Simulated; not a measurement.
# GeH5NTe: vertical and adiabatic energies of changing the electron count, by script

Wanted for GeH5NTe: vertical and adiabatic energies of changing the electron count.

Computed with an electronic-structure code, driven from Python. Level of theory: PBE0+D4/def2-SVP.

## 1. Starting point

Bond lengths: N1–Ge2 1.815 Å, Ge2–Te3 2.546 Å, N1–H4 1.093 Å, N1–H5 1.048 Å, Ge2–H6 1.556 Å, Ge2–H7 1.572 Å, Te3–H8 1.674 Å. Angles: N1–Ge2–Te3 107.3°, N1–Ge2–H6 110.6°, N1–Ge2–H7 110.6°, Te3–Ge2–H6 110.3°, Te3–Ge2–H7 109.4°, H6–Ge2–H7 108.7°, Ge2–N1–H4 103.8°, Ge2–N1–H5 110.7°, H4–N1–H5 103.0°, Ge2–Te3–H8 90.9°.

The script holds or builds the structure itself.

## 2. The script

Input file geh5nte.py:

```python
"""How GeH5NTe relaxes after losing an electron."""

import itertools

import dft as az
from ase.data import atomic_numbers, covalent_radii
import numpy as np


def main() -> None:
    geometry_ang = [
        ("N", [-1.0691, 0.3136, -0.7353]),
        ("Ge", [0.4487, 0.401, 0.256]),
        ("Te", [1.3113, -1.9786, 0.5345]),
        ("H", [-1.3329, 1.3615, -0.8998]),
        ("H", [-0.8609, -0.0322, -1.7022]),
        ("H", [0.1571, 1.035, 1.6471]),
        ("H", [1.5374, 1.2682, -0.4737]),
        ("H", [-0.0995, -2.4257, 1.3176]),
    ]
    mol = az.Crystal.molecule()
    for symbol, xyz in geometry_ang:
        mol = mol.atom(symbol, xyz)

    calc = (
        mol.calculation()
        .basis(gaussian="def2-SVP")
        .functional("pbe0", dispersion="d4")
    )
    symbols = [site.symbol for site in mol.cartesian_sites]
    start = np.array([site.position_ang for site in mol.cartesian_sites], dtype=float)
    data = calc.relax(force_tolerance=0.01).run(threads=1, pin="off").report
    end = np.array(data["positions_ang"])

    minimum = az.Crystal.molecule()
    for symbol, place in zip(symbols, end):
        minimum = minimum.atom(symbol, place.tolist())
    ion = (
        minimum.calculation()
        .basis(gaussian="def2-SVP")
        .functional("pbe0", dispersion="d4")
        .charge(1)
        .spin("collinear", total=1)
    )
    vertical = ion.run(threads=1, pin="off").report
    settled = ion.relax(force_tolerance=0.01, max_steps=80).run(threads=1, pin="off").report
    print(f"vertical ionisation energy   {vertical['free_energy_ev'] - data['free_energy_ev']:.3f} eV")
    print(f"adiabatic, no zero point     {settled['free_energy_ev'] - data['free_energy_ev']:.3f} eV")
    print(f"relaxation energy of the ion {vertical['free_energy_ev'] - settled['free_energy_ev']:.3f} eV")
    ionised = np.array(settled["positions_ang"])
    # pairs closer than 1.2 times the sum of covalent radii, before or after
    radius = [covalent_radii[atomic_numbers[s]] for s in symbols]
    span = lambda where, i, j: np.linalg.norm(where[i] - where[j])
    bonded = [(i, j) for i, j in itertools.combinations(range(len(symbols)), 2) if min(span(end, i, j), span(ionised, i, j)) < 1.2 * (radius[i] + radius[j])]
    print("pair        before    after (A)")
    for i, j in bonded:
        print(f"{symbols[i]}{i}-{symbols[j]}{j}".ljust(10), f"{span(end, i, j):8.4f} {span(ionised, i, j):8.4f}")


if __name__ == "__main__":
    main()
```

## 3. What the engine is handed

The package turns the script's settings into the engine's input (first run):

```yaml
crystal:
  periodic: [false, false, false]
  atoms:
    - { symbol: "N", position_ang: [-1.0691, 0.3136, -0.7353] }
    - { symbol: Ge, position_ang: [0.4487, 0.401, 0.256] }
    - { symbol: Te, position_ang: [1.3113, -1.9786, 0.5345] }
    - { symbol: H, position_ang: [-1.3329, 1.3615, -0.8998] }
    - { symbol: H, position_ang: [-0.8609, -0.0322, -1.7022] }
    - { symbol: H, position_ang: [0.1571, 1.035, 1.6471] }
    - { symbol: H, position_ang: [1.5374, 1.2682, -0.4737] }
    - { symbol: H, position_ang: [-0.0995, -2.4257, 1.3176] }
basis:
  gaussian:
    orbitals: def2-SVP
hamiltonian:
  xc: pbe0
  dispersion: d4
relax:
  f_tol: 0.01
```

## 4. Launch

Run with:

```sh
python geh5nte.py
```

The program printed:

```text
vertical ionisation energy   8.455 eV
adiabatic, no zero point     7.966 eV
relaxation energy of the ion 0.489 eV
pair        before    after (A)
N0-Ge1       1.8323   1.8248
N0-H3        1.0173   1.0174
N0-H4        1.0164   1.0177
Ge1-Te2      2.5597   2.6288
Ge1-H5       1.5381   1.5214
Ge1-H6       1.5490   1.5219
Te2-H7       1.6644   1.6676
```

It took 4.1 min on 1 thread of Arm Neoverse V1, shared host; peak memory 0.43 GiB.

## 5. What changed from run to run

The engine's inputs for the other runs:

Run 2, against run 1:

```diff
@@ -4,8 +4,8 @@
-    - { symbol: "N", position_ang: [-1.0691, 0.3136, -0.7353] }
-    - { symbol: Ge, position_ang: [0.4487, 0.401, 0.256] }
-    - { symbol: Te, position_ang: [1.3113, -1.9786, 0.5345] }
-    - { symbol: H, position_ang: [-1.3329, 1.3615, -0.8998] }
-    - { symbol: H, position_ang: [-0.8609, -0.0322, -1.7022] }
-    - { symbol: H, position_ang: [0.1571, 1.035, 1.6471] }
-    - { symbol: H, position_ang: [1.5374, 1.2682, -0.4737] }
-    - { symbol: H, position_ang: [-0.0995, -2.4257, 1.3176] }
+    - { symbol: "N", position_ang: [-1.0273933646539837, 0.3746451057473922, -0.7531519654946051] }
+    - { symbol: Ge, position_ang: [0.5052122118180252, 0.4432264966700547, 0.2487946298839155] }
+    - { symbol: Te, position_ang: [1.3361404652807105, -1.9570072181193674, 0.5657106659842028] }
+    - { symbol: H, position_ang: [-1.5130190375018746, 1.2629268212601588, -0.8536498203696131] }
+    - { symbol: H, position_ang: [-0.9168365290499705, -0.05447589634332755, -1.6678849396790003] }
+    - { symbol: H, position_ang: [0.12375934673699979, 1.1107294250574993, 1.5810007146973477] }
+    - { symbol: H, position_ang: [1.7146781670610125, 1.1752795491024655, -0.38422579576491594] }
+    - { symbol: H, position_ang: [-0.13044125969091908, -2.4125242833748755, 1.2076065107426681] }
@@ -18,2 +18,4 @@
-relax:
-  f_tol: 0.01
+magnetization:
+  spin_polarized: true
+  initial_magnetization: 1.0
+total_charge: 1.0
```

Run 3, against run 1:

```diff
@@ -4,8 +4,8 @@
-    - { symbol: "N", position_ang: [-1.0691, 0.3136, -0.7353] }
-    - { symbol: Ge, position_ang: [0.4487, 0.401, 0.256] }
-    - { symbol: Te, position_ang: [1.3113, -1.9786, 0.5345] }
-    - { symbol: H, position_ang: [-1.3329, 1.3615, -0.8998] }
-    - { symbol: H, position_ang: [-0.8609, -0.0322, -1.7022] }
-    - { symbol: H, position_ang: [0.1571, 1.035, 1.6471] }
-    - { symbol: H, position_ang: [1.5374, 1.2682, -0.4737] }
-    - { symbol: H, position_ang: [-0.0995, -2.4257, 1.3176] }
+    - { symbol: "N", position_ang: [-1.0273933646539837, 0.3746451057473922, -0.7531519654946051] }
+    - { symbol: Ge, position_ang: [0.5052122118180252, 0.4432264966700547, 0.2487946298839155] }
+    - { symbol: Te, position_ang: [1.3361404652807105, -1.9570072181193674, 0.5657106659842028] }
+    - { symbol: H, position_ang: [-1.5130190375018746, 1.2629268212601588, -0.8536498203696131] }
+    - { symbol: H, position_ang: [-0.9168365290499705, -0.05447589634332755, -1.6678849396790003] }
+    - { symbol: H, position_ang: [0.12375934673699979, 1.1107294250574993, 1.5810007146973477] }
+    - { symbol: H, position_ang: [1.7146781670610125, 1.1752795491024655, -0.38422579576491594] }
+    - { symbol: H, position_ang: [-0.13044125969091908, -2.4125242833748755, 1.2076065107426681] }
@@ -17,0 +18,4 @@
+magnetization:
+  spin_polarized: true
+  initial_magnetization: 1.0
+total_charge: 1.0
@@ -19,0 +24 @@
+  max_steps: 80
```

## 6. What each run gave

The 3 runs, in the order started:

| run | kind of run | system | unpaired or total moment | energy (eV) | <S²> | SCF cycles in all | CPU time (s) |
| --- | --- | --- | --- | --- | --- | --- | --- |
| 1 | relaxation | GeH5NTe | not set | -65366.7586 | 0.00 | 91 | 59 |
| 2 | single point | GeH5NTe, charge +1 | 1 | -65358.3038 | 0.75 | 50 | 16 |
| 3 | relaxation | GeH5NTe, charge +1 | 1 | -65358.7928 | 0.76 | 179 | 170 |

Totals carry meaning only in balanced differences at one level of theory.

## 7. Path of the relaxation of run 1

Relaxation path:

| step | energy from step 1 (eV) | largest force component (eV/Å) |
| --- | --- | --- |
| 1 | 0.0000 | 2.3414 |
| 2 | -0.1319 | 1.1931 |
| 3 | -0.1865 | 0.7606 |
| 4 | -0.0513 | 1.3241 |
| 5 | -0.2101 | 0.1400 |
| 6 | -0.2124 | 0.1213 |
| 7 | -0.2126 | 0.1314 |
| 8 | -0.2143 | 0.0302 |
| 9 | -0.2144 | 0.0086 |

Step 1 is the start. Step 4 was tried and not accepted.

Before: Bond lengths: N1–Ge2 1.815 Å, Ge2–Te3 2.546 Å, N1–H4 1.093 Å, N1–H5 1.048 Å, Ge2–H6 1.556 Å, Ge2–H7 1.572 Å, Te3–H8 1.674 Å. Angles: N1–Ge2–Te3 107.3°, N1–Ge2–H6 110.6°, N1–Ge2–H7 110.6°, Te3–Ge2–H6 110.3°, Te3–Ge2–H7 109.4°, H6–Ge2–H7 108.7°, Ge2–N1–H4 103.8°, Ge2–N1–H5 110.7°, H4–N1–H5 103.0°, Ge2–Te3–H8 90.9°.

After: Bond lengths: N1–Ge2 1.832 Å, Ge2–Te3 2.560 Å, N1–H4 1.017 Å, N1–H5 1.016 Å, Ge2–H6 1.538 Å, Ge2–H7 1.549 Å, Te3–H8 1.664 Å. Angles: N1–Ge2–Te3 107.7°, N1–Ge2–H6 106.4°, N1–Ge2–H7 116.6°, Te3–Ge2–H6 112.3°, Te3–Ge2–H7 103.9°, H6–Ge2–H7 110.0°, Ge2–N1–H4 114.9°, Ge2–N1–H5 114.6°, H4–N1–H5 109.4°, Ge2–Te3–H8 91.1°.

## 8. The relaxation of run 3, step by step

Step by step:

```csv
step,E - E(step 1) (eV),largest force component (eV/Å)
1,0.0000,2.0615
2,-0.2060,0.7812
3,-0.2671,0.9347
4,-0.3675,0.3465
5,-0.4176,0.3158
6,-0.4494,0.1989
7,-0.4546,0.1067
8,-0.4604,0.6976
9,-0.4379,0.8072
10,-0.4519,1.6142
11,-0.4811,0.1242
12,-0.4883,0.0745
13,-0.4880,0.1051
14,-0.4890,0.0272
15,-0.4889,0.0190
16,-0.4890,0.0094
```

Step 1 is the start. Steps 9, 10, 13, 15 were tried and not accepted.

Before: Bond lengths: N1–Ge2 1.832 Å, Ge2–Te3 2.560 Å, N1–H4 1.017 Å, N1–H5 1.016 Å, Ge2–H6 1.538 Å, Ge2–H7 1.549 Å, Te3–H8 1.664 Å. Angles: N1–Ge2–Te3 107.7°, N1–Ge2–H6 106.4°, N1–Ge2–H7 116.6°, Te3–Ge2–H6 112.3°, Te3–Ge2–H7 103.9°, H6–Ge2–H7 110.0°, Ge2–N1–H4 114.9°, Ge2–N1–H5 114.6°, H4–N1–H5 109.4°, Ge2–Te3–H8 91.1°.

After: Bond lengths: N1–Ge2 1.825 Å, Ge2–Te3 2.629 Å, N1–H4 1.017 Å, N1–H5 1.018 Å, Ge2–H6 1.521 Å, Ge2–H7 1.522 Å, Te3–H8 1.668 Å. Angles: N1–Ge2–Te3 87.2°, N1–Ge2–H6 112.0°, N1–Ge2–H7 111.5°, Te3–Ge2–H6 111.1°, Te3–Ge2–H7 108.2°, H6–Ge2–H7 121.5°, Ge2–N1–H4 123.4°, Ge2–N1–H5 123.1°, H4–N1–H5 113.4°, Ge2–Te3–H8 89.4°.

## 9. Summary of results

```
                                  quantity     value
                vertical ionisation energy  8.455 eV
adiabatic ionisation energy, no zero point  7.966 eV
                             runs compared         3
```

What this shows: The ionisation energy is a difference of two total energies at the neutral geometry; letting the ion relax lowers it by 0.49 eV. The dearest, run 3, took some 11 times as long as run 2. Run 1: After 7 moves the largest shift is 0.219 Å, of atom 7 (H). Run 3: After 11 moves the largest shift is 1.053 Å, of atom 4 (H). So large a move can change the bonding: the results belong to the relaxed structure. The energies are electronic: no zero-point or thermal terms, and the basis set is short of its limit. The product may relax into another structure. Each relaxation finds its nearest minimum, which needn't be the lowest. def2 sets replace the cores of elements past krypton by effective core potentials.
